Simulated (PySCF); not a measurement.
# SeNH3: singlet, from a see-saw (ligand arrangement 2) start

The task is one start of a wider search on SeNH3: the singlet, built as see-saw (ligand arrangement 2). It is relaxed, tested by its Hessian and followed downhill if it is a saddle.

Computed with PySCF 2.14.0. Level: PBE0, basis Se def2-TZVP, N def2-TZVP, H def2-TZVP, no relativity, density fitting.

**1. Starting geometry**

5 atoms, charge 0, spin multiplicity 1.

Bond lengths: Se1–N2 1.670 Å, Se1–H3 1.480 Å, Se1–H4 1.480 Å, Se1–H5 1.480 Å. Angles: N2–Se1–H3 170.0°, N2–Se1–H4 86.9°, N2–Se1–H5 86.9°, H3–Se1–H4 86.9°, H3–Se1–H5 86.9°, H4–Se1–H5 104.0°.

```xyz
5
charge 0 multiplicity 1
Se    0.0000    0.2250   -0.0413
N     0.0000   -1.4386    0.1043
H     0.0000    1.6994    0.0877
H     1.1663    0.2250    0.8699
H    -1.1663    0.2250    0.8699
```

**2. Relaxation: see-saw (ligand arrangement 2) start, singlet**

One driver script runs all steps and calls PySCF; scf.py shows how it sets up the SCF of each step. The optimiser is the driver's own. Before each start the driver seeks the lowest SCF state from one or more starting densities and follows internal instabilities, so scf.py alone need not reach the same state.

The program finds Cs symmetry in the start, which this walk keeps. Threshold on the gradient: 0.0003 Eh/bohr, with a further test on the energy change.

Contents of scf.py:

```python
from pyscf import gto, scf, dft
mol = gto.M(atom='''
Se     0.000000     0.224973    -0.041318
N      0.000000    -1.438627     0.104282
H      0.000000     1.699373     0.087682
H      1.166300     0.224973     0.869882
H     -1.166300     0.224973     0.869882''',
    basis={'Se': 'def2-TZVP', 'N': 'def2-TZVP', 'H': 'def2-TZVP'},
    charge=0, spin=0)
mf = dft.RKS(mol, xc='PBE0')
mf.grids.atom_grid = (50, 194)
aux = {'Se': 'def2-universal-JKFIT', 'N': 'def2-universal-JKFIT', 'H': 'def2-universal-JKFIT'}
mf = mf.density_fit(auxbasis=aux)
mf.kernel()
```

Energy and gradient, step by step:

```csv
step,energy (Eh),change (kJ/mol),largest symmetric gradient (Eh/bohr)
0,-2457.459601,0.00,0.07838
1,-2457.497390,-99.21,0.05355
2,-2457.513532,-141.60,0.05261
3,-2457.531559,-188.92,0.05128
4,-2457.540087,-211.31,0.03448
5,-2457.545847,-226.44,0.03718
6,-2457.552067,-242.77,0.00803
7,-2457.552454,-243.78,0.01001
8,-2457.552783,-244.65,0.00181
9,-2457.552811,-244.72,0.00058
10,-2457.552813,-244.73,0.00007
```

The walk ran for 15 s (4 threads, shared host).

It settles in C3v symmetry, 244.7 kJ/mol below the start, after 10 steps: Se–H 1.536 Å (×3), Se–N 1.618 Å; H–Se–H 92.0° (×3), H–Se–N 123.8° (×3).

**3. Vibrations and properties at this point**

The point is checked on the finer grid, and tightened if its gradient asks for it. The Hessian and the dipole derivatives come from central differences of analytic gradients, with steps of 0.01 bohr.

Edit scf.py of step 2 so:

```diff
@@ -3,5 +3,5 @@
-Se     0.000000     0.224973    -0.041318
-N      0.000000    -1.438627     0.104282
-H      0.000000     1.699373     0.087682
-H      1.166300     0.224973     0.869882
-H     -1.166300     0.224973     0.869882''',
+Se    -0.000000     0.180705     0.101018
+N      0.000002    -1.231333    -0.688340
+H     -0.000481     1.549057    -0.595808
+H      1.105226     0.615373     1.074411
+H     -1.104749     0.614965     1.075135''',
@@ -11 +11 @@
-mf.grids.atom_grid = (50, 194)
+mf.grids.atom_grid = (75, 302)
```

This SCF starts from the last density.

SCF at the final geometry:

```text
init E= -2457.55278763649
  HOMO = -0.244298489287532  LUMO = -0.0510848502431926  gap/eV = 5.25761
cycle= 1 E= -2457.55278763648  delta_E= 1.36e-12  |g|= 3.66e-06  |ddm|= 4.5e-06
  HOMO = -0.244297418344294  LUMO = -0.0510848103984785  gap/eV = 5.25758
Extra cycle  E= -2457.55278763647  delta_E= 1.86e-11  |g|= 1.14e-05  |ddm|= 1.29e-05
converged SCF energy = -2457.55278763647
```

The whole step took 22 s.

Geometry: C3v; Se–H 1.536 Å (×3), Se–N 1.618 Å; H–Se–H 92.0° (×3), H–Se–N 123.8° (×3).

Modes, for the most abundant isotopes:

| symmetry | ω (cm⁻¹) | IR (km/mol) | μ (u) |
| --- | --- | --- | --- |
| e | 596 | 1.8 | 1.20 |
| a1 | 1014 | 2.8 | 3.91 |
| e | 1024 | 57.7 | 1.02 |
| a1 | 1124 | 82.7 | 1.28 |
| e | 1932 | 536 | 1.02 |
| a1 | 2078 | 237 | 1.02 |

No imaginary mode, so this is a minimum.

Constants and moments:

- Dipole moment: 4.75 D
- Highest occupied level: -6.65 eV
- Lowest empty level: -1.39 eV
- Rotational constants: 3.425, 0.4537, 0.4537 cm⁻¹
- Zero-point energy: 67.7 kJ/mol
- Principal polarisabilities: 33.7, 33.7, 54.3 bohr³
- Atomisation energy without zero-point energy: 789 kJ/mol
- Principal traceless quadrupole moments about the centre of mass: -5.62, 2.81, 2.81 D Å
- Entropy at 298.15 K and 1 bar: 247.1 J/(mol K)
- Heat capacity Cp at 298.15 K: 47.7 J/(mol K)
- Enthalpy at 298.15 K above 0 K: 11.10 kJ/mol
- Rotational symmetry number: 3

Populations by atom (charges in e):

```json
{"atom": "Se1", "Mulliken": "0.35", "Löwdin": "0.50", "polar tensor": "1.15", "Mayer order to Se1": "–"}
{"atom": "N2", "Mulliken": "-0.56", "Löwdin": "-0.57", "polar tensor": "-0.52", "Mayer order to Se1": "2.23"}
{"atom": "H3,4,5", "Mulliken": "0.07", "Löwdin": "0.02", "polar tensor": "-0.21", "Mayer order to Se1": "0.75"}
```

Outer orbital energies (eV). occupied: -61.33, -24.58, -19.06, -13.21, -13.21, -9.92, -6.65, -6.65; empty: -1.39, 0.18, 0.18, 0.31.

Mulliken populations on Se1: s 7.64, p 15.36, d 10.62, f 0.03.

**4. Summary of results**

| quantity | value |
| --- | --- |
| minimum | singlet, C3v |
| geometry | Se–H 1.536 Å (×3), Se–N 1.618 Å; H–Se–H 92.0° (×3), H–Se–N 123.8° (×3) |
| wavenumbers (cm⁻¹) | 596 (e), 1014 (a1), 1024 (e), 1124 (a1), 1932 (e), 2078 (a1) |
| dipole moment | 4.75 D |
| highest occupied, lowest empty level | -6.65, -1.39 eV |
| polar-tensor charge of Se1 | +1.15 e |
| zero-point energy | 67.7 kJ/mol |
| entropy at 298.15 K | 247.1 J/(mol K) |
| atomisation energy (no zero-point energy) | 789 kJ/mol |

What this shows: From Cs at the start the molecule goes to a C3v minimum. In the infrared the band at 1932 cm⁻¹ (e, stretch) leads. Other starts or spin states, not run here, may lie lower.

The search up to here took 38 s.
